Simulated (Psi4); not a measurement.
# U-wB97M-V/def2-SVPD (core potential) run of CH3Te (SMILES C[Te])

Aim: the vertical electron affinity of CH3Te at U-wB97M-V/def2-SVPD (core potential), from 2 runs. 

The calculation is run with Psi4 1.11.

### 1 The molecule

CH3Te: 5 atoms, total charge 0, spin state doublet. SMILES: `C[Te]`. Geometry: relaxed at PBE0-D4/def2-TZVP.

Bond lengths: C1–Te2 2.136 Å, C1–H3 1.087 Å, C1–H4 1.087 Å, C1–H5 1.091 Å. Angles: Te2–C1–H3 110.1°, Te2–C1–H4 110.1°, Te2–C1–H5 106.5°, H3–C1–H4 111.4°, H3–C1–H5 109.3°, H4–C1–H5 109.3°.

### 2 A single-point energy at U-wB97M-V/def2-SVPD (core potential)

Contents of calc.py:

```python
import psi4

psi4.set_memory(1600000000)
psi4.set_num_threads(1)
psi4.core.set_output_file('psi4.out', False)

geom = psi4.geometry("""
0 2
C     -0.38531516    -0.08711637    -0.00264562
Te     3.61315635     0.45013276     0.13870590
H     -0.86322689    -1.99328312     0.59753140
H     -1.32753260     1.32167445     1.15934698
H     -0.94259539     0.16913049    -1.97136229
units au
symmetry c1
""")

psi4.set_options({
    'basis': 'def2-SVPD',
    'reference': 'uks',
    'puream': True,
    'e_convergence': 1e-09,
    'd_convergence': 1e-08,
    'scf_type': 'pk',
    'dft_radial_points': 99,
    'dft_spherical_points': 590,
    'maxiter': 200,
})

e_tot, wfn = psi4.energy('wb97m-v', molecule=geom, return_wfn=True)
print(f'wb97m-v energy: {e_tot:.10f} Eh')
```

On the command line:

```console
$ python calc.py
```

psi4.out:

```text
[...]
    !!!  WARNING: ECP capability is in beta. Please check occupations closely.  !!!
[...]
  Running in c1 symmetry.
[...]
  Nuclear repulsion =   59.458426120944182
[...]
  Multiplicity = 2
[...]
  Nalpha       = 17
  Nbeta        = 16
[...]
    Number of basis functions: 79
[...]
   @UKS iter   1:  -307.41439774687120   -2.02566e+00   9.67022e-03 DIIS/ADIIS
[...]
   @UKS iter  26:  -307.81191174862863   -1.48361e-11   9.82208e-09 DIIS
[...]
   @S^2 Observed:                7.526979230E-01
[...]
    Orbital Energies [Eh]
    ---------------------
    Alpha Occupied:
       1A    -10.383782     2A     -6.429249     3A     -4.554619
       4A     -4.549454     5A     -4.535283     6A     -1.725912
       7A     -1.724799     8A     -1.712776     9A     -1.708485
      10A     -1.706024    11A     -0.842264    12A     -0.702396
      13A     -0.531135    14A     -0.529527    15A     -0.416371
      16A     -0.339338    17A     -0.304307
    Alpha Virtual:
      18A      0.025698    19A      0.053424    20A      0.056626
      21A      0.058802    22A      0.095473    23A      0.130574
      24A      0.137675    25A      0.138206    26A      0.155892
[...]
  @UKS Final Energy:  -307.81191174862863
   => Energetics <=
    Nuclear Repulsion Energy =             59.4584261209441820
    One-Electron Energy =                -638.1881852822714336
    Two-Electron Energy =                 289.8352247600813030
    DFT Exchange-Correlation Energy =     -19.0448435244595906
    Empirical Dispersion Energy =           0.0000000000000000
    VV10 Nonlocal Energy =                  0.1274661770768963
    Total Energy =                       -307.8119117486286314
[...]
 Multipole Moments:
 ------------------------------------------------------------------------------------
     Multipole            Electronic (a.u.)      Nuclear  (a.u.)        Total (a.u.)
 ------------------------------------------------------------------------------------
 L = 1.  Multiply by 2.5417464519 to convert [e a0] to [Debye]
 Dipole X            :         23.3615034          -23.8319320           -0.4704286
 Dipole Y            :          3.1215755           -3.1832186           -0.0616431
 Dipole Z            :          0.9227835           -0.9477782           -0.0249947
 Magnitude           :                                                    0.4751081
[...]
```

The script printed:

```text
wb97m-v energy: -307.8119117486 Eh
```

Wall time 1.8 min (1 thread of Intel Xeon 6975P-C (Granite Rapids), shared host); peak memory 1.1 GiB.

### 3 The singlet anion

Contents of run_ase.py:

```python
import numpy as np
from ase.calculators.psi4 import Psi4
from ase import Atoms

a = Atoms(['C', 'Te', 'H', 'H', 'H'], positions=[
    [-0.203900, -0.046100, -0.001400],
    [1.912000, 0.238200, 0.073400],
    [-0.456800, -1.054800, 0.316200],
    [-0.702500, 0.699400, 0.613500],
    [-0.498800, 0.089500, -1.043200],
])
calc = Psi4(atoms=a, method='wb97m-v', basis='def2-SVPD', memory='1600MB', num_threads=1, charge=-1, multiplicity=1, label='ch3te')
calc.psi4.set_options({'puream': True, 'e_convergence': 1e-09, 'd_convergence': 1e-08, 'scf_type': 'pk', 'dft_radial_points': 99, 'dft_spherical_points': 590})
a.calc = calc

print(f'energy: {a.get_potential_energy():.6f} eV')
```

On the command line:

```console
$ python run_ase.py
```

ch3te.dat:

```text
[...]
    !!!  WARNING: ECP capability is in beta. Please check occupations closely.  !!!
[...]
  Running in c1 symmetry.
[...]
  Nuclear repulsion =   59.458426100528044
[...]
  Multiplicity = 1
[...]
  Nalpha       = 17
  Nbeta        = 17
[...]
    Number of basis functions: 79
[...]
   @RKS iter   1:  -307.19934563482951   -1.70213e+00   1.20214e-02 DIIS/ADIIS
[...]
   @RKS iter  13:  -307.87933235735551   -1.27329e-11   5.74661e-09 DIIS
[...]
    Orbital Energies [Eh]
    ---------------------
    Doubly Occupied:
       1A    -10.188668     2A     -6.172584     3A     -4.298280
       4A     -4.285480     5A     -4.285444     6A     -1.466325
       7A     -1.461492     8A     -1.461463     9A     -1.450485
      10A     -1.450484    11A     -0.638739    12A     -0.457797
      13A     -0.341175    14A     -0.336437    15A     -0.196931
      16A     -0.072031    17A     -0.071300
[...]
  @RKS Final Energy:  -307.87933235735551
   => Energetics <=
    Nuclear Repulsion Energy =             59.4584261005280439
    One-Electron Energy =                -645.9598683123522278
    Two-Electron Energy =                 297.6224346944993613
    DFT Exchange-Correlation Energy =     -19.1296717551817643
    Empirical Dispersion Energy =           0.0000000000000000
    VV10 Nonlocal Energy =                  0.1293469151510637
    Total Energy =                       -307.8793323573555085
[...]
 Multipole Moments:
 ------------------------------------------------------------------------------------
     Multipole            Electronic (a.u.)      Nuclear  (a.u.)        Total (a.u.)
 ------------------------------------------------------------------------------------
 L = 1.  Multiply by 2.5417464519 to convert [e a0] to [Debye]
 Dipole X            :         23.3725571          -23.8319320           -0.4593749
 Dipole Y            :          3.1237942           -3.1832186           -0.0594244
 Dipole Z            :          0.9186088           -0.9477782           -0.0291694
 Magnitude           :                                                    0.4641200
[...]
```

Standard output:

```text
energy: -8377.823362 eV
```

Run time: 53 s. Hardware: 1 thread of Intel Xeon 6975P-C (Granite Rapids), shared host; peak memory 1.1 GiB.

### 4 What came out

Level: U-wB97M-V/def2-SVPD (core potential).

| quantity | value |
| --- | --- |
| doublet CH3Te: total energy | -307.81191 Eh |
| doublet CH3Te: dipole moment | 1.21 D |
| doublet CH3Te: HOMO energy (highest over α and β) | -7.95 eV |
| doublet CH3Te: LUMO energy (lowest over α and β) | -1.86 eV |
| doublet CH3Te: ⟨S²⟩ | 0.753 |
| singlet anion: total energy | -307.87933 Eh |
| singlet anion: HOMO energy | -1.94 eV |
| singlet anion: LUMO energy | 4.31 eV |
| singlet anion: HOMO–LUMO gap (to an unbound level, set by the basis) | 6.25 eV |
| vertical electron affinity (to the singlet anion) | 1.835 eV |

At fixed nuclei the extra electron is bound by 1.83 eV (42 kcal/mol).
